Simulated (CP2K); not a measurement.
# C2H7BClFSi (SMILES CC([SiH3])(Cl)BF), step by step, part 2 of 2

CP2K 2026.2. The steps go on from the part before.

## (5) The doublet anion: a geometry optimisation at PM6 (run 4)

The input, molecule.pdb:

```
HETATM    1 C    MOL A   1       4.740   6.248   4.745  1.00  0.00           C
HETATM    2 C    MOL A   1       5.499   6.559   6.012  1.00  0.00           C
HETATM    3 Si   MOL A   1       6.580   5.158   6.712  1.00  0.00          SI
HETATM    4 Cl   MOL A   1       4.312   6.752   7.375  1.00  0.00          CL
HETATM    5 B    MOL A   1       6.205   7.974   5.866  1.00  0.00           B
HETATM    6 F    MOL A   1       7.057   8.120   4.849  1.00  0.00           F
HETATM    7 H    MOL A   1       5.409   6.092   3.883  1.00  0.00           H
HETATM    8 H    MOL A   1       4.117   5.343   4.836  1.00  0.00           H
HETATM    9 H    MOL A   1       4.046   7.059   4.473  1.00  0.00           H
HETATM   10 H    MOL A   1       5.737   3.971   6.985  1.00  0.00           H
HETATM   11 H    MOL A   1       7.217   5.646   7.958  1.00  0.00           H
HETATM   12 H    MOL A   1       7.632   4.801   5.732  1.00  0.00           H
HETATM   13 H    MOL A   1       6.032   8.892   6.596  1.00  0.00           H
END
```

The input, qs.inp:

```
&GLOBAL
   PROJECT qs
   RUN_TYPE GEO_OPT
   PRINT_LEVEL LOW
&END GLOBAL

&MOTION
   &GEO_OPT
      OPTIMIZER BFGS
      MAX_ITER 100
      MAX_FORCE 4.5E-04
      RMS_FORCE 3.0E-04
   &END GEO_OPT
   &PRINT
      &TRAJECTORY
         &EACH
            GEO_OPT 1
         &END EACH
      &END TRAJECTORY
      &FORCES ON
         &EACH
            GEO_OPT 1
         &END EACH
      &END FORCES
      &RESTART OFF
      &END RESTART
      &RESTART_HISTORY OFF
      &END RESTART_HISTORY
   &END PRINT
&END MOTION

&FORCE_EVAL
   METHOD QS
   &DFT
      CHARGE -1
      MULTIPLICITY 2
      SPIN_POLARIZED T
      &QS
         METHOD PM6
         EPS_DEFAULT 1.0E-10
         &SE
            &COULOMB
               CUTOFF [angstrom] 50
               RC_RANGE [angstrom] 0
            &END COULOMB
            &EXCHANGE
               CUTOFF [angstrom] 50
               RC_RANGE [angstrom] 0
            &END EXCHANGE
         &END SE
      &END QS
      &POISSON
         PERIODIC NONE
         POISSON_SOLVER ANALYTIC
      &END POISSON
      &SCF
         SCF_GUESS ATOMIC
         EPS_SCF 1.0E-06
         MAX_SCF 150
         ADDED_MOS 8
         &DIAGONALIZATION
            ALGORITHM STANDARD
         &END DIAGONALIZATION
         &MIXING
            METHOD DIRECT_P_MIXING
            ALPHA 0.4
         &END MIXING
      &END SCF
      &PRINT
         &MOMENTS
            PERIODIC F
            REFERENCE COM
            MAX_MOMENT 1
         &END MOMENTS
         &MULLIKEN OFF
         &END MULLIKEN
         &HIRSHFELD OFF
         &END HIRSHFELD
      &END PRINT
   &END DFT
   &SUBSYS
      &CELL
         ABC [angstrom] 11.6 12.9 12.1
         PERIODIC NONE
      &END CELL
      &TOPOLOGY
         COORD_FILE_NAME molecule.pdb
         COORD_FILE_FORMAT PDB
         CONN_FILE_FORMAT OFF
         &CENTER_COORDINATES
         &END CENTER_COORDINATES
      &END TOPOLOGY
   &END SUBSYS
&END FORCE_EVAL
```

On the command line:

```sh
$ OMP_NUM_THREADS=1 cp2k.psmp -i qs.inp -o qs.out
```

What it wrote:

```text
CP2K| version string:                                       CP2K version 2026.2
 CP2K| Input file name                                                    qs.inp

[... 84 lines left out ...]
  Step     Update method      Time    Convergence         Total energy    Change
[... 33 lines left out ...]
  Heat of formation [kcal/mol]:                              -111.46921636519241
[... 5 lines left out ...]
 *  \___/     SCF run NOT converged. To continue the calculation regardless,   *
 *    |             please set the keyword IGNORE_CONVERGENCE_FAILURE.         *
[... 5 lines left out ...]
 ===== Routine Calling Stack =====

            7 scf_env_do_scf
            6 qs_energies
            5 qs_forces
            4 cp_eval_at
            3 geoopt_bfgs
            2 cp_geo_opt
            1 CP2K
```

Run time: 2.3 s. Hardware: 1 thread of Intel Xeon Platinum 8259CL at 2.50GHz (Skylake/Cascade Lake), shared host; peak memory 0.18 GiB.

The iterations ended before the threshold was met.

## (6) The doublet anion: a geometry optimisation at PM6 (run 5)

molecule.pdb is that of step 5.

The input, job.inp:

```
&global
 project_name job
 run_type GEO_OPT
 print_level LOW
&end

&force_eval
 method QS
 &dft
  charge -1
  multiplicity 2
  unrestricted_kohn_sham T
  &qs
   method PM6
   eps_default 1.0E-10
   &se
    &coulomb
     cutoff [angstrom] 50
     rc_range [angstrom] 0
    &end
    &exchange
     cutoff [angstrom] 50
     rc_range [angstrom] 0
    &end
   &end
  &end
  &poisson
   periodic NONE
   poisson_solver ANALYTIC
  &end
  &scf
   scf_guess ATOMIC
   eps_scf 1.0E-06
   max_scf 40
   &ot
    minimizer CG
    preconditioner FULL_SINGLE_INVERSE
   &end
   &outer_scf
    eps_scf 1.0E-06
    max_scf 10
   &end
  &end
  &print
   &moments
    periodic F
    reference COM
    max_moment 1
   &end
   &mulliken OFF
   &end
   &hirshfeld OFF
   &end
  &end
 &end
 &subsys
  &cell
   abc 11.6 12.9 12.1
   periodic NONE
  &end
  &topology
   coord_file_name molecule.pdb
   coord_file_format PDB
   conn_file_format OFF
   &center_coordinates
   &end
  &end
 &end
&end

&motion
 &geo_opt
  optimizer BFGS
  max_iter 100
  max_force 4.5E-04
  rms_force 3.0E-04
 &end
 &print
  &trajectory
   &each
    geo_opt 1
   &end
  &end
  &forces ON
   &each
    geo_opt 1
   &end
  &end
  &restart OFF
  &end
  &restart_history OFF
  &end
 &end
&end
```

On the command line:

```sh
$ OMP_NUM_THREADS=1 cp2k.psmp -i job.inp > job.out 2>&1
```

What it wrote:

```text
CP2K| version string:                                       CP2K version 2026.2
[...]
 GLOBAL| Method name                                                        CP2K
[...]
 GLOBAL| Run type                                                        GEO_OPT
[...]
                             - Atoms:                                         13
[...]
                             - Spherical basis functions:                     41
[...]
 Number of electrons:                                                         19
[...]
     1 OT CG       0.80E-01    0.1     0.11679197       -37.0154702827 -3.70E+01
[...]
  *** SCF run converged in    35 steps ***
[...]
 ENERGY| Total FORCE_EVAL ( QS ) energy [hartree]            -43.965564374112120
[...]
 OPT| Step number                                                              0
[...]
 OPT| Total energy [hartree]                                      -43.9655643741
[...]
 OPT| Step number                                                             60
[...]
 OPT| Total energy [hartree]                                      -44.0327131511
[...]
     7 OT CG       0.45E+00    0.0     0.00000054       -44.0327133064 -5.60E-10
  *** SCF run converged in     7 steps ***
  Core-core repulsion energy [eV]:                           2661.93504994416799
  Core Hamiltonian energy [eV]:                             -1952.27116470269743
  Two-electron integral energy [eV]:                        -3815.70989853621859
  Electronic energy [eV]:                                   -3860.12611397080673
  Total energy [eV]:                                        -1198.19106402663874
  Atomic reference energy [eV]:                              1191.46127104482957
  Heat of formation [kcal/mol]:                              -155.19272525167966
[...]
 ENERGY| Total FORCE_EVAL ( QS ) energy [hartree]            -44.032713306418160
[...]
```

Wall time 40 s (1 thread of Intel Xeon Platinum 8259CL at 2.50GHz (Skylake/Cascade Lake), shared host); peak memory 0.19 GiB.

The path in brief:

| step | energy from the first frame kept (eV) | largest force (eV/Å) |
| --- | --- | --- |
| 1 | 0.0000 | 1.0001 |
| 4 | -0.1330 | 0.9517 |
| 7 | -0.2660 | 2.5165 |
| 10 | -0.6326 | 3.1467 |
| 13 | -1.1316 | 2.2467 |
| 16 | -1.4849 | 1.0682 |
| 19 | -1.6456 | 0.6574 |
| 22 | -1.6837 | 0.1949 |
| 25 | -1.6997 | 0.0740 |
| 28 | -1.7015 | 0.0365 |
| 31 | -1.7022 | 0.0333 |
| 34 | -1.7030 | 0.0383 |
| 37 | -1.7042 | 0.0795 |
| 40 | -1.7060 | 0.0723 |
| 43 | -1.7069 | 0.1285 |
| 46 | -1.7101 | 0.0795 |
| 49 | -1.7120 | 0.0311 |
| 52 | -1.7125 | 0.0219 |
| 55 | -1.7126 | 0.0131 |
| 58 | -1.7127 | 0.0119 |
| 61 | -1.7128 | 0.0035 |
| 62 | -1.7128 | 0.0035 |

After the run. Bond lengths: C1–C2 1.474 Å, C2–Si3 1.877 Å, Si3–Cl4 2.281 Å, C2–B5 1.540 Å, B5–F6 1.357 Å, C1–H7 1.098 Å, C1–H8 1.100 Å, C1–H9 1.106 Å, Si3–H10 1.485 Å, Si3–H11 1.485 Å, Si3–H12 1.501 Å, B5–H13 1.188 Å. Some angles: C1–C2–Si3 122.2°, C1–C2–B5 119.3°, Si3–C2–B5 118.5°, C2–Si3–Cl4 85.3°, C2–B5–F6 119.2°, C2–C1–H7 112.5°, C2–C1–H8 113.4°, C2–C1–H9 109.2°, C2–Si3–H10 121.5°, C2–Si3–H11 121.0°.

## (7) Energy and gradient at PM6 (run 6)

The input, molecule.pdb:

```
HETATM    1 C    MOL A   1       4.904   6.242   4.584  1.00  0.00           C
HETATM    2 C    MOL A   1       5.765   6.577   5.732  1.00  0.00           C
HETATM    3 Si   MOL A   1       6.109   5.355   7.115  1.00  0.00          SI
HETATM    4 Cl   MOL A   1       4.287   6.278   8.129  1.00  0.00          CL
HETATM    5 B    MOL A   1       6.346   7.999   5.847  1.00  0.00           B
HETATM    6 F    MOL A   1       5.940   8.953   4.971  1.00  0.00           F
HETATM    7 H    MOL A   1       5.308   6.613   3.633  1.00  0.00           H
HETATM    8 H    MOL A   1       4.731   5.161   4.470  1.00  0.00           H
HETATM    9 H    MOL A   1       3.912   6.708   4.725  1.00  0.00           H
HETATM   10 H    MOL A   1       5.417   4.043   7.183  1.00  0.00           H
HETATM   11 H    MOL A   1       6.906   5.752   8.304  1.00  0.00           H
HETATM   12 H    MOL A   1       7.295   4.802   6.381  1.00  0.00           H
HETATM   13 H    MOL A   1       7.156   8.372   6.631  1.00  0.00           H
END
```

The input, run.inp:

```
&FORCE_EVAL
 METHOD QS
 &DFT
  &QS
   METHOD PM6
   EPS_DEFAULT 1.0E-10
   &SE
    &COULOMB
     CUTOFF [angstrom] 50
     RC_RANGE [angstrom] 0
    &END COULOMB
    &EXCHANGE
     CUTOFF [angstrom] 50
     RC_RANGE [angstrom] 0
    &END EXCHANGE
   &END SE
  &END QS
  &POISSON
   PERIODIC NONE
   POISSON_SOLVER ANALYTIC
  &END POISSON
  &SCF
   SCF_GUESS ATOMIC
   EPS_SCF 1.0E-06
   MAX_SCF 100
   &DIAGONALIZATION
    ALGORITHM STANDARD
   &END DIAGONALIZATION
   &MIXING
    METHOD DIRECT_P_MIXING
    ALPHA 0.4
   &END MIXING
  &END SCF
  &PRINT
   &MOMENTS
    PERIODIC F
    REFERENCE COM
    MAX_MOMENT 1
   &END MOMENTS
   &MO ON
    ENERGIES T
    OCCUPATION_NUMBERS T
    NDIGITS 6
    &EACH
     QS_SCF 0
    &END EACH
    ADD_LAST NUMERIC
   &END MO
   &HIRSHFELD OFF
   &END HIRSHFELD
  &END PRINT
 &END DFT
 &SUBSYS
  &CELL
   ABC 11.4 12.9 12.7
   PERIODIC NONE
  &END CELL
  &TOPOLOGY
   COORD_FILE_NAME molecule.pdb
   COORD_FILE_FORMAT PDB
   CONN_FILE_FORMAT OFF
   &CENTER_COORDINATES
   &END CENTER_COORDINATES
  &END TOPOLOGY
 &END SUBSYS
 &PRINT
  &FORCES ON
  &END FORCES
 &END PRINT
&END FORCE_EVAL

&GLOBAL
 PROJECT_NAME run
 RUN_TYPE ENERGY_FORCE
 PRINT_LEVEL MEDIUM
&END GLOBAL
```

On the command line:

```sh
$ OMP_NUM_THREADS=1 cp2k.psmp -i run.inp > run.out 2>&1
```

What it wrote:

```text
CP2K| version string:                                       CP2K version 2026.2
[...]
 GLOBAL| Method name                                                        CP2K
[...]
 GLOBAL| Run type                                                   ENERGY_FORCE
[...]
                             - Atoms:                                         13
[...]
                             - Spherical basis functions:                     41
[...]
 Number of electrons:                                                         36
[...]
     1 P_Mix/Diag. 0.40E+00    0.0     0.81570577       -36.7109010282 -3.67E+01
[...]
    20 DIIS/Diag.  0.16E-06    0.0     0.00000067       -43.8823585604 -4.46E-12
  *** SCF run converged in    20 steps ***
  Core-core repulsion energy [eV]:                           2661.99874924489677
  Core Hamiltonian energy [eV]:                             -1923.34033457681653
  Two-electron integral energy [eV]:                        -3865.51623597367870
  Electronic energy [eV]:                                   -3856.09845256365543
  Total energy [eV]:                                        -1194.09970331875888
  Atomic reference energy [eV]:                              1191.46127104482957
  Heat of formation [kcal/mol]:                               -60.84369847480964
[...]
 SE_DIPOLE| Moment [Debye]         -1.57659295      -1.16415713       5.92561076
 SE_DIPOLE| Derivative [a.u.]       0.00000000       0.00000000       0.00000000
 ENERGY| Total FORCE_EVAL ( QS ) energy [hartree]            -43.882358560425658
[...]
```

Wall time 1.4 s (1 thread of Intel Xeon Platinum 8259CL at 2.50GHz (Skylake/Cascade Lake), shared host); peak memory 0.19 GiB.

## (8) Results

This closing draws on all 2 parts.

| quantity | value |
| --- | --- |
| run 1, PM6: total energy at the end | -43.95157 Eh |
| run 1, PM6: dipole moment | 0.93 D |
| run 1, PM6: heat of formation | -104.3 kcal/mol |
| doublet anion, run 3: total energy | -43.96556 Eh |
| doublet anion, run 3: heat of formation at this unrelaxed shape | -113.1 kcal/mol |
| doublet anion, run 3: largest force on an atom | 2.077 eV/Å |
| doublet anion, run 5: total energy at the end | -44.03271 Eh |
| doublet anion, run 5: heat of formation | -155.2 kcal/mol |
| run 6, PM6: total energy | -43.88236 Eh |
| run 6, PM6: dipole moment | 6.24 D |
| run 6, PM6: HOMO energy | -9.96 eV |
| run 6, PM6: heat of formation at this unrelaxed shape | -60.8 kcal/mol |
| run 6, PM6: largest force on an atom | 3.169 eV/Å |
| doublet anion, run 2 | no result (not converged) |
| doublet anion, run 4 | no result (not converged) |
| adiabatic electron affinity (to the doublet anion, no zero-point term) | 2.208 eV |

In words: The adiabatic electron affinity (to the doublet anion, no zero-point term) is 2.21 eV (51 kcal/mol). The largest force (run 6, PM6) is 3.17 eV/Å: the shape isn't a stationary point for this species at this level. The second species lost a bond as it relaxed, so this leads to another structure. The optimisation (run 1, PM6) took 29 steps. The optimisation (doublet anion, run 5) took 61 steps. Bonds broke or formed on the way. 2 of the 6 runs did not end normally.
